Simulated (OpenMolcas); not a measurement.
# CH3Cl3Sn (methyltin trichloride) at FNO-MP2/def2-SVPD (RICD fitting, core potential, virtual fraction 0.2), part 2 of 2

OpenMolcas 26.06.

**3. The distorted shape, same level**

The input, job.input:

```
&GATEWAY
BasLib=$CurrDir
Coord
8
angstrom
C       -1.649888      -2.490244       0.757890
Sn      -0.090688      -2.016734      -0.747010
Cl       1.804722      -3.344554      -0.512500
Cl      -0.841678      -2.322284      -2.927820
Cl       1.354450       2.398940      -0.471490
H       -1.934228      -3.525264       0.616610
H       -1.215298      -2.330594       1.736520
H       -2.485368      -1.824094       0.583480
Basis=def2-SVPD
Group=NoSym
RICD
&SEWARD
&SCF
PrOrbitals=0
&MBPT2
FNOMP2=0.2
DoMP2
Frozen=20
```

The basis set def2-SVPD is read from a file made from the Basis Set Exchange's data (not shown).

On the command line:

```
export MOLCAS_MEM=1860
pymolcas job.input > job.log
```

The log of the run:

```text
--- Start Module: gateway ---

                                              &GATEWAY

                       available to each process: 1.9 GB of memory, 1 thread

 Basis Set     1 Label: C.DEF2-SVPD
 Basis set is read from library:.
 basistype.tbl is not found

 Basis Set     2 Label: SN.DEF2-SVPD
 Basis set is read from library:.
 basistype.tbl is not found

 Basis Set     3 Label: CL.DEF2-SVPD
 Basis set is read from library:.
 basistype.tbl is not found

 Basis Set     4 Label: H.DEF2-SVPD
 Basis set is read from library:.
 basistype.tbl is not found

++    Symmetry information:
      ---------------------

                    Character Table for C1

                             E
                    a        1  x, y, xy, Rz, z, xz, Ry, yz, Rx, I
--

++    Basis set information:
      ----------------------

      Basis set label: C.DEF2-SVPD.........

      Electronic valence basis set:
      ------------------
      Associated Effective Charge   6.000000 au
      Associated Actual Charge      6.000000 au
      Nuclear Model: Point charge

      Shell  nPrim  nBasis  Cartesian Spherical Contaminant
         s       8       4        X
         p       4       2        X
         d       2       2                 X

      Basis set label: SN.DEF2-SVPD....ECP.....

      Electronic valence basis set:
      ------------------
      Associated Effective Charge  22.000000 au
      Associated Actual Charge     50.000000 au
      Nuclear Model: Point charge

      Shell  nPrim  nBasis  Cartesian Spherical Contaminant
         s      11       5        X
         p       7       4        X
         d       7       3                 X

      Pseudo Potential specification:
      =======================================

      Number of Core Electrons:  28

      Potential  nTerms
           H       2
         s-H       4
         p-H       6
         d-H       6

      Effective Core Potential specification:
      =======================================

      Basis set label: CL.DEF2-SVPD.........

      Electronic valence basis set:
      ------------------
      Associated Effective Charge  17.000000 au
      Associated Actual Charge     17.000000 au
      Nuclear Model: Point charge

      Shell  nPrim  nBasis  Cartesian Spherical Contaminant
         s      11       5        X
         p       8       4        X
         d       2       2                 X

      Basis set label: H.DEF2-SVPD.........

      Electronic valence basis set:
      ------------------
      Associated Effective Charge   1.000000 au
      Associated Actual Charge      1.000000 au
      Nuclear Model: Point charge

      Shell  nPrim  nBasis  Cartesian Spherical Contaminant
         s       4       2        X
         p       2       2        X
--

++    Molecular structure info:
      -------------------------

                    ************************************************
                    **** Cartesian Coordinates / bohr, angstrom ****
                    ************************************************

     Center  Label                x              y              z                     x              y              z
        1      C1              -3.117836      -4.705879       1.432205             -1.649888      -2.490244       0.757890
        2      SN2             -0.171375      -3.811075      -1.411644             -0.090688      -2.016734      -0.747010
        3      CL3              3.410430      -6.320291      -0.968485              1.804722      -3.344554      -0.512500
[... 4 lines of this table left out ...]
        8      H8              -4.696665      -3.447038       1.102617             -2.485368      -1.824094       0.583480

                    ***************************************
                    *    InterNuclear Distances / bohr    *
                    ***************************************

               1 C1            2 SN2           3 CL3           4 CL4           5 CL5           6 H6
    1 C1       0.000000
    2 SN2      4.191633        0.000000
    3 CL3      7.140581        4.395667        0.000000
    4 CL4      7.137531        4.396723        7.040907        0.000000
    5 CL5     11.090220        8.795353       10.887209       10.879718        0.000000
    6 H6       2.045864        5.186863        7.388634        7.368432       12.968473        0.000000
    7 H7       2.045862        5.185974        7.369139        8.842571       10.994147        3.379544
    8 H8       2.045973        5.189632        8.847036        7.386663       10.968746        3.379828

               7 H7            8 H8
    7 H7       0.000000
    8 H8       3.379981        0.000000

                    *******************************************
                    *    InterNuclear Distances / angstrom    *
                    *******************************************

               1 C1            2 SN2           3 CL3           4 CL4           5 CL5           6 H6
    1 C1       0.000000
    2 SN2      2.218116        0.000000
    3 CL3      3.778633        2.326087        0.000000
    4 CL4      3.777019        2.326645        3.725888        0.000000
    5 CL5      5.868692        4.654300        5.761263        5.757299        0.000000
    6 H6       1.082624        2.744770        3.909897        3.899206        6.862620        0.000000
    7 H7       1.082623        2.744299        3.899580        4.679287        5.817852        1.788378
    8 H8       1.082683        2.746235        4.681650        3.908854        5.804410        1.788528

               7 H7            8 H8
    7 H7       0.000000
    8 H8       1.788609        0.000000

[... 65 lines left out ...]
      Nuclear repulsion energy =  415.96339566
[... 43 lines left out ...]
++ Convergence information
                                   SCF        iterations: Energy and convergence statistics
[... 22 lines left out ...]
       Convergence after  15 Iterations
[... 3 lines left out ...]
 *                                             SCF/KS-DFT Program, Final results                                             *
 *                                                       Final Results                                                       *
 *****************************************************************************************************************************

::    Total SCF energy                              -1630.9905780588
      One-electron energy                           -3160.7231911019
      Two-electron energy                            1113.7692173838
      Nuclear repulsion energy                        415.9633956593
      Kinetic energy (interpolated)                  1499.4833547332
      Virial theorem                                    1.0877016893
      Total spin, S(S+1)                                0.0000000000
      Total spin, S                                     0.0000000000
      Max non-diagonal density matrix element           0.0000174547
      Max non-diagonal Fock matrix element              0.0000014771

      No orbitals printed

++    Molecular charges:
      ------------------

      Mulliken charges per centre
      ---------------------------

                C1      SN2     CL3     CL4     CL5     H6      H7      H8
      Total    6.3016 20.0684 17.5955 17.5959 17.7493  0.9080  0.8904  0.8907

      N-E     -0.3016  1.9316 -0.5955 -0.5959 -0.7493  0.0920  0.1096  0.1093

      Total electronic charge=   82.000000

      Total            charge=   -0.000000
--

++    Molecular properties:
      ---------------------

      Charge (e):
                      =   -0.0000
      Dipole Moment (debye):
      Origin of the operator (angstrom)=    0.1863   -1.6416   -0.8936
                   X= -6.9615E+00               Y= -1.3714E+01               Z=  1.8629E+00           Total=  1.5492E+01
      Quadrupole Moment (debye*angstrom):
      Origin of the operator (angstrom)=    0.1863   -1.6416   -0.8936
                  XX= -7.0727E+01              XY= -1.2284E+01              XZ= -6.6441E+00              YY= -1.2268E+02
                  YZ= -7.8597E+00              ZZ= -6.8121E+01
      In traceless form (debye*angstrom)
                  XX=  2.4674E+01              XY= -1.8426E+01              XZ= -9.9662E+00              YY= -5.3257E+01
                  YZ= -1.1790E+01              ZZ=  2.8584E+01
--

--- Stop Module: scf /rc=_RC_ALL_IS_WELL_ ---
--- Module scf spent 9 seconds ---

--- Start Module: mbpt2 ---

                                               &MBPT2

                       available to each process: 1.9 GB of memory, 1 thread

WARNING!
Default frozen orbitals as non valence orbitals is overwritten by user input.
Default values:  16

      Cartesian coordinates in angstrom:
      -----------------------------------------------------
      No.  Label        X            Y            Z
      -----------------------------------------------------
       1   C1        -1.64988800  -2.49024400   0.75789000
       2   SN2       -0.09068800  -2.01673400  -0.74701000
       3   CL3        1.80472200  -3.34455400  -0.51250000
[... 4 lines of this table left out ...]
       8   H8        -2.48536800  -1.82409400   0.58348000
      -----------------------------------------------------
      Nuclear repulsion energy =  415.96339566

      Contents of RUNFILE file:
      -------------------------

      Symmetry species                           1
                                                 a
      Number of basis functions                157
      Frozen occupied orbitals                  20
      Active occupied orbitals                  21
      Active external orbitals                 116
      Deleted external orbitals                  0

      Reference numbers of frozen occupied orbitals according to the original input sequence
      symmetry species 1                        1  2  3  4  5  6  7  8  9 10 11 12 13 14 15 16 17 18 19 20

      Energies of the active occupied orbitals

      symmetry species 1                    -1.503286     -1.502280     -1.497957     -1.494829     -1.492664
                                            -1.157020     -1.137878     -1.039801     -0.907597     -0.713731
                                            -0.682760     -0.681859     -0.579324     -0.566902     -0.548603
                                            -0.531012     -0.524531     -0.511354     -0.326395     -0.326343
                                            -0.303818

      Energies of the active external orbitals

      symmetry species 1                    -0.136207      0.017857      0.033831      0.036316      0.064885
                                             0.098510      0.099390      0.105586      0.116342      0.118109
                                             0.122989      0.130206      0.139398      0.152497      0.159140
                                             0.165872      0.186356      0.194082      0.203006      0.208311
[... 18 lines of this table left out ...]
                                             3.300095      3.304728     15.373711     16.015992     16.256331
                                            52.626953

      ********************************************************************************************************
      *                                               Results                                                *
      ********************************************************************************************************

-------------------------------------------------------
 Start FNO-MP2 section
-------------------------------------------------------

 NOs specified:  20% of the total virtual space
 ------------------------------------------------------
    Symm.     Trace     (Full Dmat)     (Partial Dmat)
 ------------------------------------------------------
       1               0.906328E-01      0.764027E-01
 ------------------------------------------------------
   Sum :               0.906328E-01      0.764027E-01
 ------------------------------------------------------

 Secondary orbitals after selection:  23
 Deleted orbitals after selection:    93

 Energies of the active virtual orbitals

 symmetry species 1                         -0.117645      0.120088      0.216948      0.240025      0.497550
                                             0.528468      0.540853      0.580511      0.598411      0.644498
                                             0.687914      0.704887      0.711862      0.736048      0.744907
                                             0.811706      0.836756      0.840841      0.867488      0.891136
                                             0.895131      0.895280      0.903584

-------------------------------------------------------
 End FNO-MP2 section
-------------------------------------------------------

       SCF energy                           =    -1630.9905780588 a.u.
       Second-order correlation energy      =       -0.4217347469 a.u.
       ( Opposite-Spin contribution         =       -0.2736375144 )
       ( Same-Spin contribution             =       -0.0960018527 )
       ( Truncation error estimate          =       -0.0520953798 )

       Total energy                         =    -1631.4123128057 a.u.

       Reference weight ( Cref**2 )         =        0.83753

::    Total MBPT2 energy                            -1631.4123128057

       Zeroth-order energy (E0)             =     -517.2213606751 a.u.

       Shanks-type energy S1(E)             =    -1631.4124725583 a.u.

--- Stop Module: mbpt2 /rc=_RC_ALL_IS_WELL_ ---

.##################.
.# Happy landing! #.
.##################.

    Timing: Wall=13.51 User=12.69 System=0.65
```

It took 14 s on 1 thread of Intel Xeon Platinum 8488C (Sapphire Rapids), shared host; peak memory 0.11 GiB.

**4. What came out**

The summary covers parts 1 to 2.

At FNO-MP2/def2-SVPD (RICD fitting, core potential, virtual fraction 0.2), 20 core orbitals frozen:

```
                                                           quantity           value
                                          first shape: total energy  -1631.57440 Eh
                    first shape: dipole moment (mean-field density)          3.72 D
                   first shape: HOMO energy (Hartree–Fock orbitals)       -11.93 eV
                   first shape: LUMO energy (Hartree–Fock orbitals)         0.91 eV
                 first shape: HOMO–LUMO gap (Hartree–Fock orbitals)        12.84 eV
          first shape: correlation energy (20 core orbitals frozen)      -407.7 mEh
                                      distorted shape: total energy  -1631.41231 Eh
                distorted shape: dipole moment (mean-field density)         15.49 D
               distorted shape: HOMO energy (Hartree–Fock orbitals)        -8.27 eV
               distorted shape: LUMO energy (Hartree–Fock orbitals)        -3.71 eV
             distorted shape: HOMO–LUMO gap (Hartree–Fock orbitals)         4.56 eV
      distorted shape: correlation energy (20 core orbitals frozen)      -421.7 mEh
energy change with the Sn2–Cl5 bond stretched from 2.327 to 4.654 Å        4.411 eV
```

In words: One bond (distorted shape) is far stretched, which a spin-restricted single reference describes badly; perturbation theory on it can break down and give far too much correlation. With the Sn2–Cl5 bond stretched from 2.327 to 4.654 Å the energy rises by 4.41 eV (102 kcal/mol). The first shape isn't relaxed at this level, so the change isn't measured from a minimum. A restricted reference can't describe the breaking bond well at this length. Mulliken charges (distorted shape) of the mean-field density run from -0.75 on Cl5 to +1.93 on Sn2; in a basis this large or diffuse they mean little.
